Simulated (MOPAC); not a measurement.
**C2H10BN3 (SMILES CB(N)C(N)N): PM6-DH+ (COSMO toluene)**

Wanted: a structure relaxation of C2H10BN3. 

The results are computed with MOPAC 23.2.5.

6 further runs of the same task are left out: 2 that didn't finish, 4 set aside as unsound or not needed.

## (1) The molecule

C2H10BN3: 16 atoms, total charge 0, spin state singlet. SMILES: `CB(N)C(N)N`. The shape comes from a force field and isn't a relaxed structure. This is one conformer, not always the lowest. The run starts from this shape.

Bond lengths: C1–B2 1.625 Å, B2–N3 1.524 Å, B2–C4 1.637 Å, C4–N5 1.400 Å, C4–N6 1.527 Å, C1–H7 1.136 Å, C1–H8 1.054 Å, C1–H9 1.056 Å, N3–H10 1.083 Å, N3–H11 1.019 Å, C4–H12 1.073 Å, N5–H13 1.077 Å, N5–H14 1.042 Å, N6–H15 1.016 Å, N6–H16 1.066 Å. Some angles: C1–B2–N3 119.7°, C1–B2–C4 119.6°, N3–B2–C4 120.7°, B2–C4–N5 111.2°, B2–C4–N6 106.1°, N5–C4–N6 111.2°, B2–C1–H7 105.2°, B2–C1–H8 109.4°, B2–C1–H9 107.9°, B2–N3–H10 106.7°.

## (2) A structure relaxation at PM6-DH+ (COSMO toluene)

The input, mol.xyz:

```xyz
16
optimise of C2H10BN3
C      0.112500    -1.929100    -0.937200
B     -0.158500    -0.665800     0.047800
N     -0.841200    -0.889800     1.391800
C      0.385600     0.819600    -0.375200
N      1.331600     1.292600     0.542600
N     -0.843300     1.724900    -0.418700
H     -0.454100    -1.688200    -1.891900
H     -0.278800    -2.804500    -0.500500
H      1.150700    -1.980000    -1.121400
H     -0.231300    -1.600600     1.935000
H     -1.756300    -1.316600     1.251900
H      0.776900     0.755500    -1.371900
H      0.846900     1.503800     1.480400
H      1.659200     2.229700     0.224700
H     -0.527100     2.619100    -0.783500
H     -1.195800     1.906700     0.570400
```

The input, job.mop:

```
PM6-DH+ CYCLES=200 EF EPS=2.37 THREADS=1 AUX(PRECISION=6)
optimise of C2H10BN3

C   0.11250 1 -1.92910 1 -0.93720 1
B  -0.15850 1 -0.66580 1  0.04780 1
N  -0.84120 1 -0.88980 1  1.39180 1
C   0.38560 1  0.81960 1 -0.37520 1
N   1.33160 1  1.29260 1  0.54260 1
N  -0.84330 1  1.72490 1 -0.41870 1
H  -0.45410 1 -1.68820 1 -1.89190 1
H  -0.27880 1 -2.80450 1 -0.50050 1
H   1.15070 1 -1.98000 1 -1.12140 1
H  -0.23130 1 -1.60060 1  1.93500 1
H  -1.75630 1 -1.31660 1  1.25190 1
H   0.77690 1  0.75550 1 -1.37190 1
H   0.84690 1  1.50380 1  1.48040 1
H   1.65920 1  2.22970 1  0.22470 1
H  -0.52710 1  2.61910 1 -0.78350 1
H  -1.19580 1  1.90670 1  0.57040 1
```

On the command line:

```bash
$ obabel mol.xyz -omop -xk "PM6-DH+ CYCLES=200 EF EPS=2.37 THREADS=1 AUX(PRECISION=6)" -O job.mop
$ mopac job.mop
```

job.out:

```text
MOPAC v23.2.5
PM6-DH+ CALCULATION RESULTS

 *  PM6-DH+    - CORRECT DISPERSION AND HYDROGEN BOND TERMS USING PM6-DH+
 *  EPS=2.37   - USE COSMO IMPLICIT SOLVATION MODEL
 *  EF         - USE EF ROUTINE FOR MINIMUM SEARCH
 *  THREADS=1  - MULTI-THREADING NOT USED
 *  CYCLES=    - DO A MAXIMUM OF 200 STEPS
 *  AUX        - OUTPUT AUXILIARY INFORMATION
PM6-DH+ CYCLES=200 EF EPS=2.37 THREADS=1 AUX(PRECISION=6)
 optimise of C2H10BN3

   ATOM   CHEMICAL          X               Y               Z
  NUMBER   SYMBOL      (ANGSTROMS)     (ANGSTROMS)     (ANGSTROMS)

     1       C          0.11250000  *  -1.92910000  *  -0.93720000  *
     2       B         -0.15850000  *  -0.66580000  *   0.04780000  *
     3       N         -0.84120000  *  -0.88980000  *   1.39180000  *
     4       C          0.38560000  *   0.81960000  *  -0.37520000  *
     5       N          1.33160000  *   1.29260000  *   0.54260000  *
     6       N         -0.84330000  *   1.72490000  *  -0.41870000  *
     7       H         -0.45410000  *  -1.68820000  *  -1.89190000  *
     8       H         -0.27880000  *  -2.80450000  *  -0.50050000  *
     9       H          1.15070000  *  -1.98000000  *  -1.12140000  *
    10       H         -0.23130000  *  -1.60060000  *   1.93500000  *
    11       H         -1.75630000  *  -1.31660000  *   1.25190000  *
    12       H          0.77690000  *   0.75550000  *  -1.37190000  *
    13       H          0.84690000  *   1.50380000  *   1.48040000  *
    14       H          1.65920000  *   2.22970000  *   0.22470000  *
    15       H         -0.52710000  *   2.61910000  *  -0.78350000  *
    16       H         -1.19580000  *   1.90670000  *   0.57040000  *

          CARTESIAN COORDINATES

    NO.       ATOM           X           Y           Z

     1         C          0.1125     -1.9291     -0.9372
     2         B         -0.1585     -0.6658      0.0478
     3         N         -0.8412     -0.8898      1.3918
     4         C          0.3856      0.8196     -0.3752
     5         N          1.3316      1.2926      0.5426
     6         N         -0.8433      1.7249     -0.4187
     7         H         -0.4541     -1.6882     -1.8919
     8         H         -0.2788     -2.8045     -0.5005
     9         H          1.1507     -1.9800     -1.1214
    10         H         -0.2313     -1.6006      1.9350
    11         H         -1.7563     -1.3166      1.2519
    12         H          0.7769      0.7555     -1.3719
    13         H          0.8469      1.5038      1.4804
    14         H          1.6592      2.2297      0.2247
    15         H         -0.5271      2.6191     -0.7835
    16         H         -1.1958      1.9067      0.5704

 "Third-Generation Hydrogen-Bonding Corrections for Semiempirical QM Methods and Force Fields"

           Empirical Formula: C2 H10 N3 B  =    16 atoms

      MOLECULAR POINT GROUP   :   C1

      RHF CALCULATION, NO. OF DOUBLY OCCUPIED LEVELS = 18

          Geometry optimization using EF

          DIAGONAL MATRIX USED AS START HESSIAN

 CYCLE:     1 TIME:   0.012 TIME LEFT:  2.00D  GRAD.:   167.416 HEAT: -9.635727
 CYCLE:     2 TIME:   0.008 TIME LEFT:  2.00D  GRAD.:   126.220 HEAT: -13.28809
 CYCLE:     3 TIME:   0.020 TIME LEFT:  2.00D  GRAD.:    65.553 HEAT: -18.16985
 CYCLE:     4 TIME:   0.016 TIME LEFT:  2.00D  GRAD.:    35.150 HEAT: -19.73963
 CYCLE:     5 TIME:   0.012 TIME LEFT:  2.00D  GRAD.:    38.353 HEAT: -19.94988
 CYCLE:     6 TIME:   0.008 TIME LEFT:  2.00D  GRAD.:    54.647 HEAT: -20.00641
 CYCLE:     7 TIME:   0.008 TIME LEFT:  2.00D  GRAD.:    44.854 HEAT: -20.47289
 CYCLE:     8 TIME:   0.020 TIME LEFT:  2.00D  GRAD.:    19.899 HEAT: -21.18939
 CYCLE:     9 TIME:   0.008 TIME LEFT:  2.00D  GRAD.:    24.659 HEAT: -21.33313
 CYCLE:    10 TIME:   0.008 TIME LEFT:  2.00D  GRAD.:    19.120 HEAT: -21.74963
 CYCLE:    11 TIME:   0.008 TIME LEFT:  2.00D  GRAD.:    23.168 HEAT: -21.88786
 CYCLE:    12 TIME:   0.012 TIME LEFT:  2.00D  GRAD.:    13.905 HEAT: -22.22103
 CYCLE:    13 TIME:   0.008 TIME LEFT:  2.00D  GRAD.:    18.295 HEAT: -22.46819
 CYCLE:    14 TIME:   0.008 TIME LEFT:  2.00D  GRAD.:    12.091 HEAT: -22.60514
 CYCLE:    15 TIME:   0.008 TIME LEFT:  2.00D  GRAD.:    15.171 HEAT: -22.60810
 CYCLE:    16 TIME:   0.012 TIME LEFT:  2.00D  GRAD.:     9.983 HEAT: -22.64846
 CYCLE:    17 TIME:   0.008 TIME LEFT:  2.00D  GRAD.:     7.483 HEAT: -22.67179
 CYCLE:    18 TIME:   0.008 TIME LEFT:  2.00D  GRAD.:     2.625 HEAT: -22.70880
 CYCLE:    19 TIME:   0.008 TIME LEFT:  2.00D  GRAD.:     3.004 HEAT: -22.72530
 CYCLE:    20 TIME:   0.008 TIME LEFT:  2.00D  GRAD.:     4.622 HEAT: -22.74711
 CYCLE:    21 TIME:   0.012 TIME LEFT:  2.00D  GRAD.:     4.338 HEAT: -22.77714
 CYCLE:    22 TIME:   0.008 TIME LEFT:  2.00D  GRAD.:     2.965 HEAT: -22.80934
 CYCLE:    23 TIME:   0.008 TIME LEFT:  2.00D  GRAD.:     3.281 HEAT: -22.84161
 CYCLE:    24 TIME:   0.008 TIME LEFT:  2.00D  GRAD.:     3.097 HEAT: -22.85528
 CYCLE:    25 TIME:   0.012 TIME LEFT:  2.00D  GRAD.:     2.771 HEAT: -22.90257
 CYCLE:    26 TIME:   0.008 TIME LEFT:  2.00D  GRAD.:     2.814 HEAT: -22.94066
 CYCLE:    27 TIME:   0.008 TIME LEFT:  2.00D  GRAD.:     2.201 HEAT: -22.93645
 CYCLE:    28 TIME:   0.008 TIME LEFT:  2.00D  GRAD.:     1.935 HEAT: -22.95834
 CYCLE:    29 TIME:   0.008 TIME LEFT:  2.00D  GRAD.:     1.891 HEAT: -22.98148
 CYCLE:    30 TIME:   0.012 TIME LEFT:  2.00D  GRAD.:     1.504 HEAT: -22.98699
 CYCLE:    31 TIME:   0.008 TIME LEFT:  2.00D  GRAD.:     1.729 HEAT: -23.00026
 CYCLE:    32 TIME:   0.008 TIME LEFT:  2.00D  GRAD.:     1.716 HEAT: -23.00018
 CYCLE:    33 TIME:   0.012 TIME LEFT:  2.00D  GRAD.:     1.714 HEAT: -23.00808
 CYCLE:    34 TIME:   0.008 TIME LEFT:  2.00D  GRAD.:     1.881 HEAT: -23.01314
 CYCLE:    35 TIME:   0.008 TIME LEFT:  2.00D  GRAD.:     2.192 HEAT: -23.03497
 CYCLE:    36 TIME:   0.012 TIME LEFT:  2.00D  GRAD.:     2.442 HEAT: -23.04075
 CYCLE:    37 TIME:   0.008 TIME LEFT:  2.00D  GRAD.:     8.591 HEAT: -23.16691
 CYCLE:    38 TIME:   0.008 TIME LEFT:  2.00D  GRAD.:     9.866 HEAT: -23.22665
 CYCLE:    39 TIME:   0.012 TIME LEFT:  2.00D  GRAD.:    17.761 HEAT: -23.42440
 CYCLE:    40 TIME:   0.012 TIME LEFT:  2.00D  GRAD.:    20.185 HEAT: -23.86081
 CYCLE:    41 TIME:   0.020 TIME LEFT:  2.00D  GRAD.:    43.935 HEAT: -23.91142
 CYCLE:    42 TIME:   0.012 TIME LEFT:  2.00D  GRAD.:    29.206 HEAT: -24.80953
 CYCLE:    43 TIME:   0.008 TIME LEFT:  2.00D  GRAD.:    36.632 HEAT: -25.56579
 CYCLE:    44 TIME:   0.016 TIME LEFT:  2.00D  GRAD.:    54.376 HEAT: -25.58974
 CYCLE:    45 TIME:   0.012 TIME LEFT:  2.00D  GRAD.:    30.339 HEAT: -27.13880
 CYCLE:    46 TIME:   0.008 TIME LEFT:  2.00D  GRAD.:    25.214 HEAT: -28.59463
 CYCLE:    47 TIME:   0.012 TIME LEFT:  2.00D  GRAD.:    33.703 HEAT: -30.39460
 CYCLE:    48 TIME:   0.008 TIME LEFT:  2.00D  GRAD.:   100.629 HEAT: -30.73447
 CYCLE:    49 TIME:   0.008 TIME LEFT:  2.00D  GRAD.:    52.921 HEAT: -34.91888
 CYCLE:    50 TIME:   0.020 TIME LEFT:  2.00D  GRAD.:    27.005 HEAT: -35.79744
 CYCLE:    51 TIME:   0.008 TIME LEFT:  2.00D  GRAD.:    18.703 HEAT: -37.50239
 CYCLE:    52 TIME:   0.012 TIME LEFT:  2.00D  GRAD.:    39.055 HEAT: -38.15757
 CYCLE:    53 TIME:   0.020 TIME LEFT:  2.00D  GRAD.:    29.665 HEAT: -38.59430
 CYCLE:    54 TIME:   0.008 TIME LEFT:  2.00D  GRAD.:    21.092 HEAT: -38.96339
 CYCLE:    55 TIME:   0.008 TIME LEFT:  2.00D  GRAD.:    11.820 HEAT: -39.28282
 CYCLE:    56 TIME:   0.012 TIME LEFT:  2.00D  GRAD.:     7.832 HEAT: -39.41842
 CYCLE:    57 TIME:   0.008 TIME LEFT:  2.00D  GRAD.:     5.754 HEAT: -39.53497
 CYCLE:    58 TIME:   0.008 TIME LEFT:  2.00D  GRAD.:     3.800 HEAT: -39.59249
 CYCLE:    59 TIME:   0.012 TIME LEFT:  2.00D  GRAD.:     4.278 HEAT: -39.67969
 CYCLE:    60 TIME:   0.008 TIME LEFT:  2.00D  GRAD.:     2.433 HEAT: -39.73397
 CYCLE:    61 TIME:   0.008 TIME LEFT:  2.00D  GRAD.:     1.921 HEAT: -39.73645
 CYCLE:    62 TIME:   0.012 TIME LEFT:  2.00D  GRAD.:     1.455 HEAT: -39.73662
 CYCLE:    63 TIME:   0.008 TIME LEFT:  2.00D  GRAD.:     1.215 HEAT: -39.75507
 CYCLE:    64 TIME:   0.008 TIME LEFT:  2.00D  GRAD.:     0.950 HEAT: -39.76208

     GRADIENT =  0.95010 IS LESS THAN CUTOFF =  1.00000

 -------------------------------------------------------------------------------
 PM6-DH+ CYCLES=200 EF EPS=2.37 THREADS=1 AUX(PRECISION=6)
 optimise of C2H10BN3

     GEOMETRY OPTIMISED USING EIGENVECTOR FOLLOWING (EF).
     SCF FIELD WAS ACHIEVED

                              PM6-DH+ CALCULATION

          FINAL HEAT OF FORMATION =        -39.76208 KCAL/MOL =    -166.36454 KJ/MOL
          VAN DER WAALS AREA      =        138.15 SQUARE ANGSTROMS

          DIELECTRIC ENERGY       =         -0.28481 EV
          COSMO AREA              =        138.15 SQUARE ANGSTROMS
          COSMO VOLUME            =        129.17 CUBIC ANGSTROMS

          GRADIENT NORM           =          0.95010          =       0.23752 PER ATOM
          IONIZATION POTENTIAL    =          9.234929 EV
          HOMO LUMO ENERGIES (EV) =         -9.235  1.437
          NO. OF FILLED LEVELS    =         18
          MOLECULAR WEIGHT        =         86.9311         POINT GROUP:  C1

          MOLECULAR DIMENSIONS (Angstroms)

            Atom       Atom       Distance
            H    14    H     8     5.50915
            H    10    H     9     3.89658
            H    15    H    11     3.00555

          SCF CALCULATIONS        =         73

          WALL-CLOCK TIME         =      0.660 SECONDS
          COMPUTATION TIME        =      0.654 SECONDS

   ATOM   CHEMICAL          X               Y               Z
  NUMBER   SYMBOL      (ANGSTROMS)     (ANGSTROMS)     (ANGSTROMS)

     1       C         -0.01878400  *  -1.83373354  *  -1.01277493  *
     2       B         -0.16567340  *  -0.69624828  *   0.07746923  *
     3       N         -0.72047663  *  -0.97065964  *   1.33078097  *
     4       C          0.35358043  *   0.78783682  *  -0.32675858  *
     5       N          1.36955153  *   1.25165268  *   0.65688792  *
     6       N         -0.82370549  *   1.67647234  *  -0.52140985  *
     7       H         -0.55681247  *  -1.52947794  *  -1.91317379  *
     8       H         -0.40294086  *  -2.79620464  *  -0.68249637  *
     9       H          1.03922092  *  -1.94178377  *  -1.26177991  *
    10       H         -0.81599210  *  -0.28909809  *   2.05038911  *
    11       H         -1.03358560  *  -1.88546967  *   1.58171696  *
    12       H          0.86919051  *   0.69353994  *  -1.31962088  *
    13       H          0.98454069  *   1.36234448  *   1.58992254  *
    14       H          1.76994106  *   2.15029785  *   0.39520434  *
    15       H         -0.54712353  *   2.62094011  *  -0.78209800  *
    16       H         -1.39347190  *   1.75457484  *   0.31594670  *

                             CARTESIAN COORDINATES

   1    C       -0.018784004    -1.833733544    -1.012774930
   2    B       -0.165673398    -0.696248284     0.077469232
   3    N       -0.720476629    -0.970659640     1.330780974
   4    C        0.353580427     0.787836821    -0.326758576
   5    N        1.369551535     1.251652682     0.656887917
   6    N       -0.823705494     1.676472337    -0.521409846
   7    H       -0.556812466    -1.529477936    -1.913173788
   8    H       -0.402940863    -2.796204637    -0.682496366
   9    H        1.039220916    -1.941783775    -1.261779914
  10    H       -0.815992099    -0.289098087     2.050389108
  11    H       -1.033585600    -1.885469672     1.581716964
  12    H        0.869190515     0.693539944    -1.319620881
  13    H        0.984540691     1.362344482     1.589922537
  14    H        1.769941060     2.150297850     0.395204339
  15    H       -0.547123530     2.620940111    -0.782098004
  16    H       -1.393471902     1.754574845     0.315946699

           Empirical Formula: C2 H10 N3 B  =    16 atoms

      MOLECULAR POINT GROUP   :   C1

                  EIGENVALUES
 -31.87024 -30.66845 -29.21932 -24.52213 -21.98429 -18.34992 -17.39865 -16.38518
 -16.04979 -15.75369 -14.52125 -13.47724 -12.94240 -11.77301 -10.88826 -10.57749
 -10.26773  -9.23493   1.43702   2.18922   3.43026   3.61582   3.85596   4.40446
   5.61008   6.02653   6.10095   6.32849   6.39978   6.44149   6.86361   7.01322
   7.12757   7.43475

              NET ATOMIC CHARGES AND DIPOLE CONTRIBUTIONS

  ATOM NO.   TYPE          CHARGE      No. of ELECS.   s-Pop       p-Pop
    1          C          -0.555966        4.5560     1.08862     3.46734
    2          B           0.146781        2.8532     1.01113     1.84209
    3          N          -0.431865        5.4319     1.43977     3.99209
    4          C           0.087135        3.9129     1.11134     2.80152
    5          N          -0.604547        5.6045     1.60374     4.00081
    6          N          -0.601980        5.6020     1.60289     3.99909
    7          H           0.163614        0.8364     0.83639
    8          H           0.145718        0.8543     0.85428
    9          H           0.162396        0.8376     0.83760
   10          H           0.238813        0.7612     0.76119
   11          H           0.246801        0.7532     0.75320
   12          H           0.137520        0.8625     0.86248
   13          H           0.214570        0.7854     0.78543
   14          H           0.217419        0.7826     0.78258
   15          H           0.217078        0.7829     0.78292
   16          H           0.216512        0.7835     0.78349
 DIPOLE           X         Y         Z       TOTAL
 POINT-CHG.    -0.672    -0.308     1.416     1.598
 HYBRID        -0.383     1.463     1.383     2.049
 SUM           -1.055     1.155     2.800     3.207

          ATOMIC ORBITAL ELECTRON POPULATIONS

     Atom    s        px        py        pz
    1  C   1.08862   1.16664   1.14053   1.16017
    2  B   1.01113   0.43998   0.74316   0.65894
    3  N   1.43977   1.57263   1.19745   1.22202
    4  C   1.11134   0.84221   0.96664   0.99268
    5  N   1.60374   1.42549   1.41225   1.16306
    6  N   1.60289   1.30479   1.23639   1.45792
    7  H   0.83639
    8  H   0.85428
    9  H   0.83760
   10  H   0.76119
   11  H   0.75320
   12  H   0.86248
   13  H   0.78543
   14  H   0.78258
   15  H   0.78292
   16  H   0.78349

 *                    *
 * JOB ENDED NORMALLY *
 *                    *

 TOTAL JOB TIME:             0.66 SECONDS

 == MOPAC DONE ==
```

Wall time 0.69 s (1 thread of Arm Neoverse N1, shared host).

Steps, from the record of the run:

```
step  energy from the first frame kept (eV)  largest force (eV/Å)
   0                                 0.0000                4.1396
   3                                -0.4381                0.8383
   6                                -0.4699                1.0134
   9                                -0.5253                0.4056
  12                                -0.5565                0.4242
  15                                -0.5643                0.2206
  18                                -0.5676                0.0655
  21                                -0.5713                0.0516
  24                                -0.5753                0.0573
  27                                -0.5777                0.0416
  30                                -0.5795                0.0308
  33                                -0.5801                0.0467
  36                                -0.5868                0.1785
  39                                -0.6169                0.5266
  42                                -0.6908                1.1238
  45                                -0.8221                0.7293
  48                                -1.0964                1.2898
  51                                -1.2368                1.1820
  54                                -1.2856                0.2936
  57                                -1.2990                0.0866
  60                                -1.3053                0.0385
  63                                -1.3064                0.0244
```

After the run. Bond lengths: C1–B2 1.582 Å, B2–N3 1.398 Å, B2–C4 1.623 Å, C4–N5 1.488 Å, C4–N6 1.488 Å, C1–H7 1.092 Å, C1–H8 1.088 Å, C1–H9 1.092 Å, N3–H10 0.996 Å, N3–H11 0.999 Å, C4–H12 1.123 Å, N5–H13 1.015 Å, N5–H14 1.018 Å, N6–H15 1.018 Å, N6–H16 1.016 Å. Some angles: C1–B2–N3 120.9°, C1–B2–C4 117.1°, N3–B2–C4 122.0°, B2–C4–N5 109.8°, B2–C4–N6 109.0°, N5–C4–N6 116.1°, B2–C1–H7 108.8°, B2–C1–H8 113.2°, B2–C1–H9 108.5°, B2–N3–H10 123.5°.

## (3) Results

Level: PM6-DH+ (COSMO toluene).

| quantity | value |
| --- | --- |
| dipole moment | 3.21 D |
| HOMO energy | -9.23 eV |
| LUMO energy | 1.44 eV |
| HOMO–LUMO gap | 10.67 eV |
| heat of formation | -39.8 kcal/mol |

In words: At the final geometry: Bond lengths: C1–B2 1.582 Å, B2–N3 1.398 Å, B2–C4 1.623 Å, C4–N5 1.488 Å, C4–N6 1.488 Å, C1–H7 1.092 Å, C1–H8 1.088 Å, C1–H9 1.092 Å, N3–H10 0.996 Å, N3–H11 0.999 Å, C4–H12 1.123 Å, N5–H13 1.015 Å, N5–H14 1.018 Å, N6–H15 1.018 Å, N6–H16 1.016 Å. Some angles: C1–B2–N3 120.9°, C1–B2–C4 117.1°, N3–B2–C4 122.0°, B2–C4–N5 109.8°, B2–C4–N6 109.0°, N5–C4–N6 116.1°, B2–C1–H7 108.8°, B2–C1–H8 113.2°, B2–C1–H9 108.5°, B2–N3–H10 123.5°. The optimisation took 63 steps and changed the energy by -1.306 eV.
